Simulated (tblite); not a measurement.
# GFN2-xTB run of B2H3ClO (SMILES BOBCl)

Wanted: a structure relaxation of B2H3ClO. 

The calculation is run with tblite 0.8.0.

16 further runs of the same task are left out: 16 set aside as unsound or not needed.

## (1) Starting point

The species is B2H3ClO (7 atoms), meant as a singlet with charge 0. SMILES: `BOBCl`. Geometry: relaxed at GFN2-xTB. This is one conformer, not always the lowest. The run starts from this shape.

Bond lengths: B1–O2 1.304 Å, O2–B3 1.296 Å, B3–Cl4 1.742 Å, B1–H5 1.177 Å, B1–H6 1.177 Å, B3–H7 1.176 Å. Angles: B1–O2–B3 176.4°, O2–B3–Cl4 119.0°, O2–B1–H5 119.1°, O2–B1–H6 119.1°, O2–B3–H7 122.2°, Cl4–B3–H7 118.7°, H5–B1–H6 121.8°.

## (2) A geometry optimisation at GFN2-xTB

Input file start.xyz:

```xyz
7
start geometry
B     -0.401850     1.284470     0.032720
O      0.042440     0.065840    -0.098850
B      0.451820    -1.162080    -0.156390
Cl    -0.076790    -2.287410     1.063070
H      0.225320     2.057780     0.660650
H     -1.409640     1.586250    -0.495280
H      1.168700    -1.544860    -1.005930
```

Input file job.py:

```python
import json
import numpy as np
from tblite.interface import Calculator
from tblite.interface import symbols_to_numbers
from scipy.optimize import minimize

symbols = list(map(str, np.loadtxt("start.xyz", skiprows=2, usecols=0, dtype=str, ndmin=1)))
numbers = np.array(symbols_to_numbers(symbols))
positions = np.loadtxt("start.xyz", skiprows=2, usecols=(1, 2, 3), ndmin=2) / 0.5291772

calc = Calculator("GFN2-xTB", numbers, positions, charge=0, uhf=0)
calc.set("verbosity", 0)
calc.set("accuracy", 0.01)
last, frames, energies, grads = [None], [], [], []

def fun(x):
    calc.update(x.reshape(-1, 3))
    last[0] = calc.singlepoint(last[0])
    return float(last[0].get('energy')), last[0].get('gradient').ravel()

def show(x):
    e, g = fun(x)
    frames.append(x.reshape(-1, 3).tolist())
    energies.append(e)
    grads.append(g.reshape(-1, 3).tolist())
    print(f"{len(energies) - 1:4d} {e:16.9f} {np.abs(g).max():12.3e} {np.linalg.norm(g):12.3e}")

print("step      energy/Eh       max grad     grad norm")
show(positions.ravel())
opt = minimize(fun, positions.ravel(), jac=True, method="BFGS", callback=show, options={"gtol": 3e-05, "maxiter": 500})
print("converged:", opt.success, "-", opt.message)
fun(opt.x)
sp = last[0]
final = opt.x.reshape(-1, 3)
print("final geometry (angstrom)")
for s, p in zip(symbols, final * 0.529177210903):
    print(f"{s:<2} {p[0]:12.6f} {p[1]:12.6f} {p[2]:12.6f}")
print(f"total energy: {sp.get('energy') * 627.5095:.8f} kcal/mol")
eps = np.atleast_2d(sp.get("orbital-energies")) * 27.211386
occ = np.atleast_2d(sp.get("orbital-occupations"))
filled = occ.sum(axis=0) if eps.shape[0] == 1 else occ[0]
homo = np.nonzero(filled > 0.5)[0].max()
print("  MO   occupation   energy/eV")
for i in range(max(0, homo - 4), min(eps.shape[1], homo + 5)):
    print(f"{i + 1:4d} {filled[i]:10.4f} {eps[0, i]:12.4f}")
mu = sp.get("dipole") * 2.541746
print(f"dipole: {np.linalg.norm(mu):.4f} D, components " + " ".join(f"{c:.4f}" for c in mu))
q = sp.get("charges")
print("Charges:", " ".join(f"{s}{i + 1}={c:+.4f}" for i, (s, c) in enumerate(zip(symbols, q))))
out = {k: np.asarray(sp.get(k)).tolist() for k in ("energy", "gradient", "charges", "dipole", "orbital-energies", "orbital-occupations")}
out.update(symbols=symbols, positions=(positions * 0.529177210903).tolist(), final=final.tolist(), frames=frames, step_energies=energies, grads=grads, success=bool(opt.success))
json.dump(out, open("results.json", "w"))
```

Launch:

```sh
$ python job.py
```

The program printed:

```text
step      energy/Eh       max grad     grad norm
   0    -12.740556088    1.640e-04    2.857e-04
   1    -12.740556162    1.501e-04    2.385e-04
   2    -12.740556285    1.145e-04    1.850e-04
   3    -12.740556433    9.308e-05    2.011e-04
   4    -12.740556474    7.750e-05    1.818e-04
   5    -12.740556535    8.095e-05    1.550e-04
   6    -12.740556595    1.170e-04    1.961e-04
   7    -12.740556675    1.380e-04    2.674e-04
   8    -12.740556807    1.422e-04    3.353e-04
   9    -12.740557015    1.728e-04    3.721e-04
  10    -12.740557255    1.615e-04    3.236e-04
  11    -12.740557377    9.766e-05    2.163e-04
  12    -12.740557445    4.723e-05    1.235e-04
  13    -12.740557464    3.661e-05    8.337e-05
  14    -12.740557472    2.067e-05    4.851e-05
converged: True - Optimization terminated successfully.
final geometry (angstrom)
B     -0.400911     1.284898     0.033215
O      0.046602     0.067006    -0.093986
B      0.451588    -1.162083    -0.155993
Cl    -0.077798    -2.289351     1.061638
H      0.223567     2.061638     0.659559
H     -1.408906     1.582678    -0.496695
H      1.165858    -1.544796    -1.007749
total energy: -7994.82084922 kcal/mol
  MO   occupation   energy/eV
   7     2.0000     -13.5656
   8     2.0000     -12.3699
   9     2.0000     -12.2028
  10     2.0000     -11.4725
  11     2.0000     -11.4306
  12     0.0000      -6.3019
  13     0.0000      -6.0157
  14     0.0000      -0.9578
  15     0.0000       0.7039
dipole: 2.2334 D, components 0.4700 1.6989 -1.3714
Charges: B1=+0.3085 O2=-0.2411 B3=+0.4018 Cl4=-0.2648 H5=-0.0708 H6=-0.0707 H7=-0.0628
```

Run time: 1.1 s. Hardware: 1 thread of Intel Xeon at 2.70GHz, shared host.

The path in brief:

| step | energy from the first frame kept (eV) | largest force (eV/Å) |
| --- | --- | --- |
| 0 | 0.0000 | 0.0118 |
| 1 | 0.0000 | 0.0106 |
| 2 | 0.0000 | 0.0082 |
| 3 | 0.0000 | 0.0064 |
| 4 | 0.0000 | 0.0056 |
| 5 | 0.0000 | 0.0043 |
| 6 | 0.0000 | 0.0061 |
| 7 | 0.0000 | 0.0075 |
| 8 | 0.0000 | 0.0084 |
| 9 | 0.0000 | 0.0108 |
| 10 | 0.0000 | 0.0108 |
| 11 | 0.0000 | 0.0075 |
| 12 | 0.0000 | 0.0035 |
| 13 | 0.0000 | 0.0027 |
| 14 | 0.0000 | 0.0013 |

After the run. Bond lengths: B1–O2 1.304 Å, O2–B3 1.296 Å, B3–Cl4 1.742 Å, B1–H5 1.177 Å, B1–H6 1.177 Å, B3–H7 1.176 Å. Angles: B1–O2–B3 176.6°, O2–B3–Cl4 119.0°, O2–B1–H5 119.1°, O2–B1–H6 119.1°, O2–B3–H7 122.2°, Cl4–B3–H7 118.7°, H5–B1–H6 121.8°.

## (3) Summary of results

Level: GFN2-xTB.

| quantity | value |
| --- | --- |
| total energy at the end | -12.74056 Eh |
| dipole moment | 2.23 D |
| HOMO energy | -11.43 eV |
| LUMO energy | -6.30 eV |
| HOMO–LUMO gap | 5.13 eV |

At the final geometry: Bond lengths: B1–O2 1.304 Å, O2–B3 1.296 Å, B3–Cl4 1.742 Å, B1–H5 1.177 Å, B1–H6 1.177 Å, B3–H7 1.176 Å. Angles: B1–O2–B3 176.6°, O2–B3–Cl4 119.0°, O2–B1–H5 119.1°, O2–B1–H6 119.1°, O2–B3–H7 122.2°, Cl4–B3–H7 118.7°, H5–B1–H6 121.8°. The optimisation took 14 steps and changed the energy by -0.000 eV.
